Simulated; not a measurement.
**PbF2 (fluorite type): how the settings move a single-point run**

How sensitive is a single-point run of PbF2 (fluorite type) to its settings? A reference run comes first, then one run with altered input.

Method: reference: DFT, PBE, all-electron PAW with datasets made for the crystal, scalar-relativistic.

## Step 1: The structure to begin with

The structure is cubic, space group Fm-3m (No. 225). Conventional cell: a = 6.000 Å, b = 6.000 Å, c = 6.000 Å, α = 90.00°, β = 90.00°, γ = 90.00°. Pb (site symmetry m-3m) is surrounded by 8 F at 2.60 Å. Around F (site symmetry -43m) lie 4 Pb at 2.60 Å.

As a file:

```
CELL_PARAMETERS angstrom
0.00000 3.00000 3.00000
3.00000 0.00000 3.00000
3.00000 3.00000 0.00000
ATOMIC_POSITIONS crystal
Pb 0.00000 0.00000 0.00000
F 0.25000 0.25000 0.25000
F 0.75000 0.75000 0.75000
```

## Step 2: Reference

The input, input.yaml:

```yaml
crystal:
  lattice:
    - [0.0, 2.999998734, 2.999998734]
    - [2.999998734, 0.0, 2.999998734]
    - [2.999998734, 2.999998734, 0.0]
  atoms:
    - { symbol: Pb, position: [0.0, 0.0, 0.0] }
    - { symbol: F, position: [0.25, 0.25, 0.25] }
    - { symbol: F, position: [0.75, 0.75, 0.75] }
kpoints:
  mp_grid: { grid: [11, 11, 11] }
  band_path:
    path:
      - [0.0, 0.0, 0.0]
      - [0.5, 0.0, 0.5]
      - [0.625, 0.25, 0.625]
      - [0.375, 0.375, 0.75]
      - [0.0, 0.0, 0.0]
      - [0.5, 0.5, 0.5]
      - [0.5, 0.25, 0.75]
      - [0.5, 0.0, 0.5]
    npoints: 8
scf:
  occupations: { method: fermi_dirac, width: 0.05 }
hamiltonian:
  xc: pbe
  pseudopotentials: { kind: all_electron, datasets: crystal }
output:
  forces: true
  stress: true
  eigenvalues: true
  efg: { contact_densities: true }
```

Run with:

```
$ dft run input.yaml --threads 1 --pin off --max-ram 3072MiB --backend cpu --events-out ev --progress --plain --runs-dir out
```

Excerpt of the output:

```text
[...]
Basis set: ecut = 280 eV, 561 PW (Γ), exchange–correlation on 48×48×48 points (8 copies of the dense FFT grid, shifted against one another)
[...]
k-points: 56 of 1331
[...]
SCF iter   1: F=—  HF=-573507.777593 eV  |F-HF|=—  |Δ(HF+E_count)|=         —  Δρ=9.76e-2  dr2=5.90e0  ethr=2.07e-2  ⟨swp⟩=2.1  Hψ=4732  notcnv=0
preconditioner: auto → none  [insulator: Δε(μ)=5.583 eV  Ē_g=17.675 eV  σ=0.050 eV  W_gap=1.00  n_scr=14 (ndim 8)  ℏωp=26.7 eV  f_vac=0.059  D(μ)=0.00/eV (n_scr^D=0)  ε∞_Penn≈3.3]
SCF iter   2: F=—  HF=-573506.375875 eV  |F-HF|=—  |Δ(HF+E_count)|=    1.40e0  Δρ=5.57e-2  dr2=1.15e0  ethr=2.07e-2  ⟨swp⟩=3.0  Hψ=2695  notcnv=0
[...]
SCF iter   7: F=—  HF=-573505.739502 eV  |F-HF|=—  |Δ(HF+E_count)|=   4.86e-5  Δρ=1.99e-5  dr2=1.20e-7  ethr=1.40e-8  ⟨swp⟩=3.0  Hψ=2537  notcnv=0
SCF iter   8: F=-573505.739502 eV  HF=-573505.739502 eV  |F-HF|=4.07e-9  |Δ(HF+E_count)|=   4.69e-8  Δρ=6.70e-6  dr2=1.69e-8  ethr=4.30e-10  ⟨swp⟩=3.1  Hψ=1919  notcnv=0
[...]
SCF converged after 8 iterations
Free energy (F): -573505.739501 eV
[...]
E sigma→0 (E₀):  -573505.739501 eV
[...]
Fermi energy:    9.416992 eV
[...]
  P = ⅓ Tr σ = 0.0369 GPa (0.369 kbar)
[...]
```

It took 19 s on 1 thread, shared host.

## Step 3: Changing settings: occupations.method tetrahedron_uncorrected, width left out

Changes to input.yaml since step 2:

```diff
@@ -23,3 +23,3 @@
 scf:
-  occupations: { method: fermi_dirac, width: 0.05 }
+  occupations: { method: tetrahedron_uncorrected }
 hamiltonian:
```

Run with:

```
$ dft run input.yaml --threads 1 --pin off --max-ram 3072MiB --backend cpu --events-out ev --progress --plain --runs-dir out
```

Standard output:

```text
hamiltonian.pseudopotentials.datasets: crystal makes datasets for this crystal and solves the spheres of its atoms anew in each pass: cutoff 280.0 eV, the density's 1120.0 eV; for an error of 0.50 meV an atom under PBE, 1.5 meV for the cell; an energy difference from a run of another recipe may be off by several times the error for the cell, under r2SCAN by more, where some 0.1 meV an atom stays at smaller errors; F in spheres of 1.217 Å, 7 of its electrons in bands; Pb in spheres of 1.376 Å, 14 of its electrons in bands, 8 on its site; only band paths and densities of states list, in semicore columns, the levels of the semicore shells that are solved separately: 5s of Pb, 5p of Pb
Pb: output.efg is read without spin–orbit coupling, which moves field gradients at and beside such atoms by some per cent and up to a factor of two; PAW files take it under magnetization.noncollinear and magnetization.spin_orbit
Engine: dft
Pseudopotentials: kind: all_electron
Pseudopotential: Pb, paw, valence charge 22, recommended cutoff 280 eV (normal), Koelling and Harmon's equation, gaussian nucleus
Pseudopotential: F, paw, valence charge 7, recommended cutoff 280 eV (normal), Koelling and Harmon's equation, gaussian nucleus
Functional definition: PBE
  parameter kappa = 0.804
  parameter beta = 0.06672455060314922
  exchange = pbe_x(kappa = kappa, mu = beta*pi^2/3)
  correlation = pbe_c(beta = beta)
davidson cushion auto → on  (no smearing: the cushion is to keep the highest requested band from converging to the state above it; pin scf.eigensolver.cushion to override)
Crystal: 3 atoms, lattice volume = 54.000 Å³
Basis set: ecut = 280 eV, 561 PW (Γ), exchange–correlation on 48×48×48 points (8 copies of the dense FFT grid, shifted against one another)
Bands: 18, of which v1, the nominal top of the filled ones, is band 14 counted from 1 (13 counted from 0)
Symmetry: 48 space group operations
Space group: Fm-3m (ITA 225), of the structure as read, at distance tolerance 3.8e-5 Å
k-points: 56 of 1331
Non-local potential: Pb, projectors of the file, l = 0: 1, l = 1: 1, l = 2: 2
Non-local potential: F, projectors of the file, l = 0: 2, l = 1: 2
PAW form: soft (Blöchl's): semilocal exchange-correlation on the pseudo side does not see the compensation charge
PAW one-centre angular grid: Pb, 590 points (default); XC on its mesh's 1809 points in the sphere
PAW one-centre angular grid: F, 110 points (default); XC on its mesh's 1995 points in the sphere
Initial density: superposition of atomic densities (neutral atoms: chi_scale 0, normalization atom)
Initial wavefunctions: pseudopotential atomic-orbital guess
Functional: x = pbe(κ = 0.804, μ = 0.2195149727645171), c = pbe(β = 0.06672455060314922)
iter 1 solved again at ethr=2.07e-2 eV; its pass at ethr=1.00e-1 eV (dr2=5.79e0 eV) is discarded
SCF iter   1: F=—  HF=-573507.777701 eV  |F-HF|=—  |Δ(HF+E_count)|=         —  Δρ=9.75e-2  dr2=5.89e0  ethr=2.07e-2  ⟨swp⟩=2.0  Hψ=5174  notcnv=0
preconditioner: auto → none  [insulator: Δε(μ)=5.583 eV  Ē_g=17.675 eV  n_scr=14 (ndim 8)  ℏωp=26.7 eV  f_vac=0.059  ε∞_Penn≈3.3]
SCF iter   2: F=—  HF=-573506.373040 eV  |F-HF|=—  |Δ(HF+E_count)|=    1.40e0  Δρ=5.55e-2  dr2=1.15e0  ethr=2.07e-2  ⟨swp⟩=3.0  Hψ=2892  notcnv=0
SCF iter   3: F=—  HF=-573505.748943 eV  |F-HF|=—  |Δ(HF+E_count)|=   6.24e-1  Δρ=1.36e-2  dr2=1.40e-1  ethr=4.09e-3  ⟨swp⟩=3.0  Hψ=2827  notcnv=0
iter 4 solved again at ethr=3.84e-5 eV; its pass at ethr=5.01e-4 eV (dr2=1.08e-2 eV) is discarded
SCF iter   4: F=—  HF=-573505.743034 eV  |F-HF|=—  |Δ(HF+E_count)|=   5.91e-3  Δρ=4.53e-3  dr2=1.08e-2  ethr=3.84e-5  ⟨swp⟩=2.0  Hψ=5122  notcnv=0
SCF iter   5: F=—  HF=-573505.739635 eV  |F-HF|=—  |Δ(HF+E_count)|=   3.40e-3  Δρ=8.31e-4  dr2=3.29e-4  ethr=3.84e-5  ⟨swp⟩=2.9  Hψ=2326  notcnv=0
SCF iter   6: F=—  HF=-573505.739550 eV  |F-HF|=—  |Δ(HF+E_count)|=   8.50e-5  Δρ=6.71e-5  dr2=2.72e-6  ethr=1.17e-6  ⟨swp⟩=3.1  Hψ=2882  notcnv=0
SCF iter   7: F=—  HF=-573505.739502 eV  |F-HF|=—  |Δ(HF+E_count)|=   4.85e-5  Δρ=2.04e-5  dr2=1.25e-7  ethr=9.72e-9  ⟨swp⟩=3.2  Hψ=2930  notcnv=0
SCF iter   8: F=-573505.739502 eV  HF=-573505.739502 eV  |F-HF|=9.43e-9  |Δ(HF+E_count)|=   5.76e-8  Δρ=5.05e-6  dr2=5.56e-9  ethr=4.45e-10  ⟨swp⟩=3.2  Hψ=2612  notcnv=0
SCF 1 converged in 8 iterations: F = -573505.739501 eV  dr2 = 5.56e-9
  Residual-converged pass: ⟨swp⟩=3.0  Hψ=2233  notcnv=0  max |occ|·‖R‖ = 6.3e-6 eV (tolerance 6.5e-6 eV)  dr2=5.61e-9  dr2_onsite=3.02e-8  max |Δocc| = 0.0e0
NSCF: frozen V_eff on 57 k-points
SCF converged after 8 iterations
Free energy (F): -573505.739501 eV
Harris-Foulkes:  -573505.739501 eV  (|F-HF|=9.43e-9)
Internal energy: -573505.739501 eV  (E = F + TS)
E sigma→0 (E₀):  -573505.739501 eV
Past the cutoff: the bands carry plane waves up to 1.75 times it, of which those up to 1.5 times it add -0.000122 eV an atom, each by itself; the spheres take 0.000182 eV an atom off the energy for waves past 1.75 times it
By the cutoff:   a pressure is off by up to 0.006 GPa (1.2 times the spheres' own share and the shells' term, over an atom's volume, and 0.004 GPa: a bound that held against runs at twice the plane waves)
Past the cutoffs: a stress includes 0.0024 GPa for waves and charges beyond them, in addition to the slope of what the spheres take
In the spheres:  the bands' charges fall short by 2.8e-7 e at most (sound up to 1e-3), those of shells solved beside the bands by 6.6e-8 e (sound up to 5e-4)
Fermi energy:    7.110411 eV
--- Per-component energies (eV) ---
  The terms above E_closure are by the made datasets' own strengths, without shells solved beside the bands.
--- Forces (eV/Å), atoms counted from 1 ---
  atom   1  Pb    -0.00000000     0.00000000     0.00000000
  atom   2  F     -0.00000000     0.00000000     0.00000000
  atom   3  F     -0.00000000    -0.00000000     0.00000000
  max |Σ_I F_I| component: 9.25e-18 eV/Å
--- Stress (GPa, compression-positive) ---
        0.036700      -0.000000      -0.000000
       -0.000000       0.036700      -0.000000
        0.000000      -0.000000       0.036700
  P = ⅓ Tr σ = 0.0367 GPa (0.367 kbar)
  It holds what live shells' own plane waves past their cutoff add
--- PAW observables at the nuclei: V_zz in 10²¹ V/m², potentials from the cell's mean, atoms counted from 1 ---
  atom   1  Pb V_zz =    -0.000000   η = 0.0000   by run symmetry: forbidden
            electrostatic potential = -17476.115562 V   contact ρ = 16521771.915380 e/Å³
  atom   2  F  V_zz =    -0.000000   η = 0.0000   by run symmetry: forbidden
            electrostatic potential = -740.168846 V   contact ρ = 3129.591899 e/Å³
  atom   3  F  V_zz =    -0.000000   η = 0.0000   by run symmetry: forbidden
            electrostatic potential = -740.168846 V   contact ρ = 3129.591899 e/Å³
--- Band table (eV; the first three rows and the last of 56) ---
  k-point 0: bands = ["-13.6977", "-13.1411", "-7.2997", "-7.2997", "-7.2997", "-7.2565", "-7.2565", "2.4861", "4.8652", "4.8652", "4.8652", "5.3512", "5.3512", "5.3512", "13.8473", "13.8473"]
  k-point 1: bands = ["-13.6832", "-13.1541", "-7.2968", "-7.2968", "-7.2849", "-7.2565", "-7.2565", "2.3619", "4.7899", "4.8505", "4.8505", "5.3378", "5.3378", "5.5633", "13.5403", "13.9108"]
  k-point 2: bands = ["-13.6428", "-13.1905", "-7.2905", "-7.2905", "-7.2550", "-7.2550", "-7.2456", "2.0746", "4.6693", "4.8114", "4.8114", "5.3019", "5.3019", "6.0028", "12.9804", "14.0822"]
  k-point 55: bands = ["-13.4034", "-13.3957", "-7.2735", "-7.2479", "-7.2279", "-7.1728", "-7.1586", "0.9724", "3.7200", "4.5427", "4.8179", "5.6841", "5.7850", "7.1104", "12.9224", "13.2863"]
```

Wall time 19 s (1 thread, shared host).

The changed input (smearing) leaves the energy the same to the digits printed.

## Step 4: Side by side

| run | ending | energy change | pressure (GPa) | gap (eV) | force (eV/Å) | cycles | time |
| --- | --- | --- | --- | --- | --- | --- | --- |
| reference | converged | 0 | 0.0 | 4.43 | 0.00 | 8 | 19 s |
| 1: occupations.method tetrahedron_uncorrected, width left out | converged | 0.0 meV/atom (σ→0) | 0.0 | 4.43 | 0.00 | 8 | 19 s |

Residual by cycle in the longest SCF loop of each run; runs are numbered as in the table. The quantity is the density residual dr2, in eV.

| cycle | reference | run 1 |
| --- | --- | --- |
| 1 | 5.9 | 5.89 |
| 2 | 1.15 | 1.15 |
| 3 | 0.14 | 0.14 |
| 4 | 0.0107 | 0.0108 |
| 5 | 3.0e-4 | 3.3e-4 |
| 6 | 3.9e-6 | 2.7e-6 |
| 7 | 1.2e-7 | 1.2e-7 |
| 8 | 1.7e-8 | 5.6e-9 |

The changed input (smearing) leaves the energy the same to the digits printed. The gap of the reference lacks spin-orbit coupling, though the cell holds Pb.

The gaps are Kohn-Sham values of a semilocal functional, not quasiparticle or optical gaps. Such gaps usually fall short of the measured ones; spin-orbit coupling, left out here, narrows gaps with Pb, so the two errors partly cancel.
